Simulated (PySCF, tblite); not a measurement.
# C₃H₇FGeSi: geometry, infrared bands and NMR shifts

Aim: predict the infrared bands and NMR shifts of C₃H₇FGeSi (`C#C[C@](F)([SiH3])[GeH3]`).

Programs: tblite 0.8.0 and PySCF 2.14.0, with density-fitted response routines of our own. Each step states its level of theory. These are calculated values for one molecule in the gas phase, unless marked as measured. Atoms are numbered from 0 throughout.

### Step 1. The starting structure

13 atoms, charge 0, multiplicity 1; geometry from: force field or distance geometry start.

Bonds of the start (Å): C0–C1 1.21, C1–C2 1.46, C2–F3 1.39, C2–Si4 1.86, C2–Ge5 1.97, C0–H6 1.08, Si4–H7 1.47, Si4–H8 1.47, Si4–H9 1.48, Ge5–H10 1.53, Ge5–H11 1.55, Ge5–H12 1.55.

### Step 2. Relaxing the molecule with GFN2-xTB

The job: settings as JSON, then the geometry in Å.

```
{"job": {"kind": "relax", "xc": "GFN2-xTB", "basis": "xTB"}, "charge": 0, "multiplicity": 1}
C     -1.505300    -2.112100    -0.417500
C     -0.746400    -1.177200    -0.503100
C      0.207700    -0.079000    -0.601600
F      0.657700     0.051100    -1.905000
Si     1.621700    -0.242800     0.603000
Ge    -0.808200     1.513200    -0.044600
H     -2.193700    -2.940900    -0.360400
H      1.410800    -1.383600     1.510700
H      1.687200     0.989400     1.395200
H      2.875900    -0.444800    -0.147200
H     -0.740100     2.638400    -1.082400
H     -0.183200     2.027900     1.275800
H     -2.288400     1.161000     0.259500
```

Run with:

```console
$ OMP_NUM_THREADS=1 python probes_run.py task.json out
```

One launch serves the whole session: the jobs run in the order shown.

Log:

```text
step      E/eV     max force
  0    -497.10736    1.880
  1    -497.22263    0.833
  2    -497.27029    0.969
  3    -497.26464    2.367
  4    -497.29282    0.319
  5    -497.30479    0.290
  6    -497.32340    0.659
  7    -497.33379    0.533
  8    -497.34929    0.295
  9    -497.36131    0.373
 10    -497.37078    0.364
 11    -497.37746    0.231
 12    -497.38374    0.290
 13    -497.39051    0.311
 14    -497.39816    0.364
 15    -497.40542    0.259
 16    -497.41090    0.209
 17    -497.41467    0.175
 18    -497.41726    0.156
 19    -497.41902    0.114
 20    -497.42043    0.098
 21    -497.42175    0.130
 22    -497.42303    0.130
 23    -497.42415    0.123
 24    -497.42491    0.082
 25    -497.42534    0.044
 26    -497.42561    0.039
 27    -497.42586    0.047
 28    -497.42614    0.050
 29    -497.42642    0.050
 30    -497.42665    0.046
 31    -497.42685    0.038
 32    -497.42710    0.052
 33    -497.42746    0.066
 34    -497.42789    0.056
 35    -497.42820    0.040
 36    -497.42838    0.042
 37    -497.42856    0.041
 38    -497.42890    0.064
 39    -497.42961    0.101
 40    -497.43088    0.152
 41    -497.43253    0.170
 42    -497.43403    0.114
 43    -497.43498    0.071
 44    -497.43576    0.096
 45    -497.43706    0.134
 46    -497.43878    0.149
 47    -497.44013    0.245
 48    -497.44129    0.086
 49    -497.44229    0.078
 50    -497.44289    0.060
 51    -497.44368    0.076
 52    -497.44466    0.081
 53    -497.44609    0.092
 54    -497.44827    0.117
 55    -497.45122    0.125
 56    -497.45333    0.140
 57    -497.45018    0.373
 58    -497.45621    0.111
 59    -497.45731    0.090
 60    -497.45872    0.097
 61    -497.46247    0.204
 62    -497.46786    0.116
 63    -497.47030    0.118
 64    -497.47298    0.118
 65    -497.47463    0.096
 66    -497.47577    0.092
 67    -497.47845    0.095
 68    -497.47997    0.123
 69    -497.48286    0.122
 70    -497.48628    0.149
 71    -497.48918    0.154
 72    -497.49185    0.110
 73    -497.49349    0.100
 74    -497.49459    0.091
 75    -497.49527    0.077
 76    -497.49583    0.080
 77    -497.49651    0.078
 78    -497.49756    0.075
 79    -497.49839    0.069
 80    -497.49874    0.046
 81    -497.49894    0.048
 82    -497.49915    0.053
 83    -497.49943    0.056
 84    -497.49982    0.068
 85    -497.50034    0.075
 86    -497.50102    0.090
 87    -497.50183    0.112
 88    -497.50254    0.103
 89    -497.50297    0.062
 90    -497.50329    0.056
 91    -497.50374    0.096
 92    -497.50440    0.173
 93    -497.50547    0.181
 94    -497.50767    0.097
 95    -497.50860    0.063
 96    -497.50974    0.066
 97    -497.51069    0.084
 98    -497.51111    0.114
 99    -497.51251    0.069
100    -497.51347    0.069
101    -497.51491    0.060
102    -497.51575    0.070
103    -497.51708    0.084
104    -497.51792    0.083
105    -497.51844    0.049
106    -497.51893    0.066
107    -497.51940    0.050
108    -497.51995    0.066
109    -497.52037    0.054
110    -497.52066    0.058
111    -497.52088    0.042
112    -497.52124    0.046
113    -497.52153    0.046
114    -497.52189    0.036
115    -497.52233    0.055
116    -497.52310    0.082
117    -497.52442    0.105
118    -497.52645    0.107
119    -497.52836    0.106
120    -497.52962    0.053
121    -497.52992    0.058
122    -497.53021    0.049
123    -497.53030    0.042
124    -497.53051    0.031
125    -497.53070    0.028
126    -497.53092    0.026
127    -497.53123    0.023
128    -497.53136    0.019
129    -497.53140    0.012
130    -497.53142    0.012
131    -497.53143    0.009
```

Along the way: (not every step is listed) (the energy doesn't fall at every step)

```
step  energy from step 0 (eV)  largest force (eV/Å)
   0                   0.0000                1.8795
   1                  -0.1153                0.8334
   2                  -0.1629                0.9689
   3                  -0.1573                2.3673
   4                  -0.1855                0.3187
   5                  -0.1974                0.2901
   6                  -0.2160                0.6586
   7                  -0.2264                0.5334
   8                  -0.2419                0.2950
  19                  -0.3117                0.1138
  30                  -0.3193                0.0464
  41                  -0.3252                0.1697
  52                  -0.3373                0.0812
  63                  -0.3629                0.1176
  74                  -0.3872                0.0910
  85                  -0.3930                0.0750
  96                  -0.4024                0.0658
 107                  -0.4120                0.0499
 118                  -0.4191                0.1065
 126                  -0.4236                0.0257
 127                  -0.4239                0.0232
 128                  -0.4240                0.0190
 129                  -0.4240                0.0116
 130                  -0.4241                0.0119
 131                  -0.4241                0.0088
```

Close pairs (by a distance rule), those that changed most:

```
   bond  before (Å)  after (Å)  change (Å)
 C2–Si4       1.865      1.926      +0.061
Ge5–H12       1.552      1.495      -0.057
Ge5–H11       1.549      1.496      -0.052
Ge5–H10       1.532      1.496      -0.036
  C2–F3       1.385      1.421      +0.036
  C0–H6       1.079      1.049      -0.030
 C2–Ge5       1.969      1.995      +0.026
  C1–C2       1.458      1.434      -0.024
```

The final coordinates are the input of the step that follows.

### Step 3. Vibrational analysis with GFN2-xTB

The job: settings as JSON, then the geometry in Å.

```
{"job": {"kind": "ir", "xc": "GFN2-xTB", "basis": "xTB"}, "charge": 0, "multiplicity": 1}
C     -1.321418    -2.242576    -0.391472
C     -0.676757    -1.231142    -0.408843
C      0.095102    -0.023053    -0.455870
F      0.418829     0.277482    -1.806368
Si     1.764313    -0.233248     0.481109
Ge    -0.991923     1.549681     0.115283
H     -1.881670    -3.129244    -0.363820
H      1.423555    -0.517099     1.875597
H      2.495518     1.025353     0.333705
H      2.469944    -1.344876    -0.150404
H     -0.161298     2.788165    -0.000973
H     -1.453923     1.398104     1.530536
H     -2.184659     1.682939    -0.776209
```

Log:

```text
mode    cm-1     km/mol
  1      95.1      0.04
  2      99.2      0.15
  3     105.1      0.19
  4     118.1      0.57
  5     136.7      0.52
  6     203.1      4.15
  7     225.4      2.83
  8     332.9      4.30
  9     380.5      5.15
 10     474.8     19.27
 11     493.9     31.05
 12     505.9     24.50
 13     546.8     59.37
 14     569.2    122.79
 15     604.3     57.98
 16     672.9     12.20
 17     737.2    176.96
 18     749.2    480.88
 19     764.1    176.09
 20     777.9    279.35
 21     801.2    120.83
 22     835.2    110.29
 23     843.5     79.34
 24     917.3     72.36
 25    1055.9     19.71
 26    1971.5    104.54
 27    2068.7    415.69
 28    2071.0    440.57
 29    2254.2     16.73
 30    2267.6    130.61
 31    2275.4    407.99
 32    2302.0    315.66
 33    3390.8      7.35
```

The strongest bands and the atoms that carry them (share of the mass-weighted mode):

```
cm⁻¹  km/mol                                 atoms
 737   177.0  H7 21 %, H10 19 %, H11 17 %, H8 16 %
 749   480.9                      H7 44 %, H9 19 %
 764   176.1                      H9 44 %, H8 42 %
 778   279.4             H7 27 %, H8 26 %, H9 23 %
2069   415.7                    H10 60 %, H11 35 %
2071   440.6                    H12 67 %, H11 27 %
2275   408.0                      H8 54 %, H7 42 %
2302   315.7                               H9 95 %
```

### Step 4. Shielding tensors: PBE0/pcSseg-1

Settings changed since step 3:

```diff
@@ -1,2 +1,2 @@
-{"job": {"kind": "ir", "xc": "GFN2-xTB", "basis": "xTB"}, "charge": 0, "multiplicity": 1}
+{"job": {"kind": "nmr", "xc": "PBE0", "basis": "pcSseg-1"}, "charge": 0, "multiplicity": 1}
 C     -1.321418    -2.242576    -0.391472
```

With the program's defaults for keys left out, this is: GIAO PBE0/pcSseg-1 NMR shielding, non-relativistic, gas phase.

Log:

```text
coarse grid: 51976 points
cycle   1  E = -2583.7933972424  dE = -1.548e-01  |g| = 9.739e-01  |ddm| = 3.535e+00
cycle   2  E = -2583.7355459764  dE =  5.785e-02  |g| = 1.105e+00  |ddm| = 1.366e+00
cycle   3  E = -2583.8725021404  dE = -1.370e-01  |g| = 2.049e-01  |ddm| = 9.125e-01
cycle   4  E = -2583.8786034860  dE = -6.101e-03  |g| = 9.291e-02  |ddm| = 2.027e-01
cycle   5  E = -2583.8801646014  dE = -1.561e-03  |g| = 3.181e-02  |ddm| = 7.752e-02
cycle   6  E = -2583.8803835834  dE = -2.190e-04  |g| = 5.480e-03  |ddm| = 2.601e-02
cycle   7  E = -2583.8803899922  dE = -6.409e-06  |g| = 8.476e-04  |ddm| = 6.450e-03
final grid: 107800 points
cycle   8  E = -2583.8803778327  dE = -4.737e-08  |g| = 9.530e-04  |ddm| = 4.284e-03
cycle   9  E = -2583.8803775378  dE =  2.949e-07  |g| = 1.508e-03  |ddm| = 2.107e-03
cycle  10  E = -2583.8803779904  dE = -4.526e-07  |g| = 3.567e-04  |ddm| = 1.242e-03
cycle  11  E = -2583.8803780200  dE = -2.962e-08  |g| = 4.898e-05  |ddm| = 2.781e-04
cycle  12  E = -2583.8803780205  dE = -4.270e-10  |g| = 9.095e-06  |ddm| = 5.349e-05
converged SCF energy = -2583.8803780205

GIAO shielding tensors (ppm)
atom      isotropic    diamagn.    paramagn.     s11        s22        s33       span
  0 C       90.853     258.702    -167.849     30.588     53.145    188.825    158.237
  1 C      101.462     259.739    -158.276     -9.050      6.598    306.839    315.889
  2 C      103.076     242.400    -139.324     48.050     80.147    181.032    132.982
  3 F      409.133     475.066     -65.933    333.247    409.334    484.818    151.571
  4 Si     409.227     878.479    -469.252    372.907    399.868    454.906     81.999
  5 Ge    1533.832    2754.899   -1221.067   1431.273   1497.800   1672.424    241.151
  6 H       28.499      34.370      -5.871     24.613     24.976     35.909     11.296
  7 H       27.630      28.373      -0.743     24.407     26.114     32.368      7.961
  8 H       27.449      28.791      -1.342     23.684     26.374     32.288      8.604
  9 H       27.389      27.942      -0.553     23.850     25.845     32.472      8.622
 10 H       27.699      29.061      -1.362     20.910     23.240     38.947     18.037
 11 H       27.755      28.621      -0.866     21.309     22.993     38.964     17.655
 12 H       27.643      28.326      -0.684     21.160     23.039     38.730     17.571
```

Wall time 55 s (1 thread of Arm Neoverse N1, shared host); peak memory 0.83 GiB.

Shifts follow as δ = σ(reference) − σ, with reference shieldings (ppm) from runs at the same level and on the same kind of geometry: 1H TMS 31.72, 13C TMS 186.9, 29Si TMS 349.2, 19F CFCl3 170.9, 73Ge GeMe4 1331. The references are single molecules in the gas phase, so shifts against H2O, NH3, PH3, H3PO4 or CFCl3 are not on the usual liquid scales and can be off by tens of ppm. Atoms listed in one row are averaged.

```
        atoms                                                         environment  σ (ppm)  δ (ppm)
           C0                                              terminal alkyne carbon     90.9     96.1
           C1                                                       alkyne carbon    101.5     85.5
           C2  propargylic fully substituted sp3 carbon bonded to F and Ge and Si    103.1     83.8
   H7, H8, H9                                   hydrogen on a silicon bonded to C    27.49     4.23
H10, H11, H12                                 hydrogen on a germanium bonded to C    27.70     4.02
           H6                                hydrogen on a terminal alkyne carbon    28.50     3.22
           F3                                           fluorine on an sp3 carbon    409.1   -238.2
          Si4                                            silicon bonded to C, 3 H    409.2    -60.1
          Ge5                                          germanium bonded to C, 3 H     1534     -203
```

The run also stored atomic charges by several schemes (e):

```
atoms  Mulliken    IAO  Hirshfeld  ESP fit
   C0     -0.36  -0.23      -0.10    -0.44
   C1      0.44  -0.05      -0.06     0.09
   C2     -0.48  -0.18      -0.05    -0.06
   F3     -0.33  -0.32      -0.12    -0.17
  Si4      0.56   0.62       0.31     0.33
  Ge5      0.30   0.50       0.30     0.22
```

Mayer bond orders: C0–C1 2.42, C1–C2 0.81, C2–F3 0.80, C2–Si4 0.82, C2–Ge5 0.84.

The fields below are evaluated on a grid from the run's orbitals.

Frontier orbitals at PBE0/pcSseg-1, with the share of their density that lies nearest to each atom:

```
orbital  energy (eV)                                   lies on
   HOMO        -7.42   C0 32 %; C1, C2 about 18 % each; F3 8 %
   LUMO        -0.32  C0 21 %; C1, C2 about 16 % each; F3 16 %
```

ELF in a plane through or near 6 of the atoms.

Ten even steps from ' ' (0.00) to '@' (1.00):
```
                                                        
                                                        
                            ..==++::                    
                ..====..  ..**@@@@@@--                  
              --@@@@@@%%==++@@@@@@@@@@..                
              %%@@@@@@@@++..%%@@@@@@%%..                
              ++@@@@@@@@..++..##%%**..                  
                ..**##++::..::==..                      
                      ::##@@@@**....::----..            
          ::##%%**..  --##++--####**####**--..          
          %%@@@@@@##--++%%**--@@--==%%##****--..        
        ..@@@@@@@@----::--##++**==++%%..==@@@@##        
          %%@@@@%%..**++..--..::**%%%%++##@@@@%%..      
          ..==++--::::..====    ::++****++%%%%==        
                ::##@@@@@@%%..    ::----..              
                ::%%@@@@@@@@--                          
                  ++@@@@@@**..                          
                    ::--::                              
                                                        
                                                        
```
The map spans 12.1 Å across and 10.5 Å up, centred on the molecule. Atoms in the plane (x, y in Å): C1 (1.4, -0.4), C2 (0.1, 0.0), H8 (-1.5, 2.2), H9 (0.8, 2.6), H10 (-2.7, -0.8), H12 (-1.1, -2.6).

log10 of the density (e/Å³) in the same plane.

Ten even steps from '0' (-4.0) to '9' (1.2):
```
0000000000000000000000000000
0000000000111122111000000000
0000000112223333332100000000
0000000223344445543210000000
0000001345555667654310000000
0000002356776677764320000000
0000012356777987654321000000
0000012345666776544332100000
0000012334566776655443210000
0000134555567887776654321000
0001245666667888998776532000
0001245777887777788877643100
0001245677997656677777643100
0000234566777654555665432000
0000123456777543344443321000
0000012345666532222221100000
0000001233444321100000000000
0000000122333211000000000000
0000000001111000000000000000
0000000000000000000000000000
```
The map spans 12.1 Å across and 10.5 Å up, centred on the molecule. Atoms in the plane (x, y in Å): C1 (1.4, -0.4), C2 (0.1, 0.0), H8 (-1.5, 2.2), H9 (0.8, 2.6), H10 (-2.7, -0.8), H12 (-1.1, -2.6).

On the surface of density 0.002 e/bohr³ the electrostatic potential runs from -1.08 V near F3 to 1.54 V near H6.

### Step 5. What came out

| quantity | value |
| --- | --- |
| strongest single infrared mode (GFN2-xTB) | 749 cm⁻¹, 481 km/mol |
| zero-point energy (GFN2-xTB) | 45.2 kcal/mol |
| 13C shifts against TMS (PBE0/pcSseg-1) | 96.1, 85.5, 83.8 ppm |
| 1H shifts against TMS (PBE0/pcSseg-1, means over atoms taken as alike) | 4.23, 4.02, 3.22 ppm |
| 19F shifts against CFCl3 (PBE0/pcSseg-1) | -238.2 ppm |
| 29Si shifts against TMS (PBE0/pcSseg-1) | -60.1 ppm |
| 73Ge shifts against GeMe4 (PBE0/pcSseg-1) | -203 ppm |
| surface potential, least and greatest | -1.08 V and 1.54 V |

Over 131 steps the energy fell by 0.424 eV; of the close pairs, C2–Si4 changed most, 1.865 to 1.926 Å. No mode is imaginary among the 33: a minimum at this level. The strongest single mode, at 749 cm⁻¹, is spread over many atoms; the largest shares are those of H7, H9. Unscaled tight-binding wavenumbers are off by several per cent, some by more. Its intensities can rank the bands wrongly. At PBE0/pcSseg-1: The largest span, 316 ppm, is at C1, where the paramagnetic term is -158 ppm. By nearest atom (PBE0/pcSseg-1), the HOMO sits on C0 32 %; C1, C2 about 18 % each and the LUMO on C0 21 %; C1, C2 about 16 % each. Spin-orbit coupling is left out, which matters for shieldings and couplings at and beside the heavy atoms.
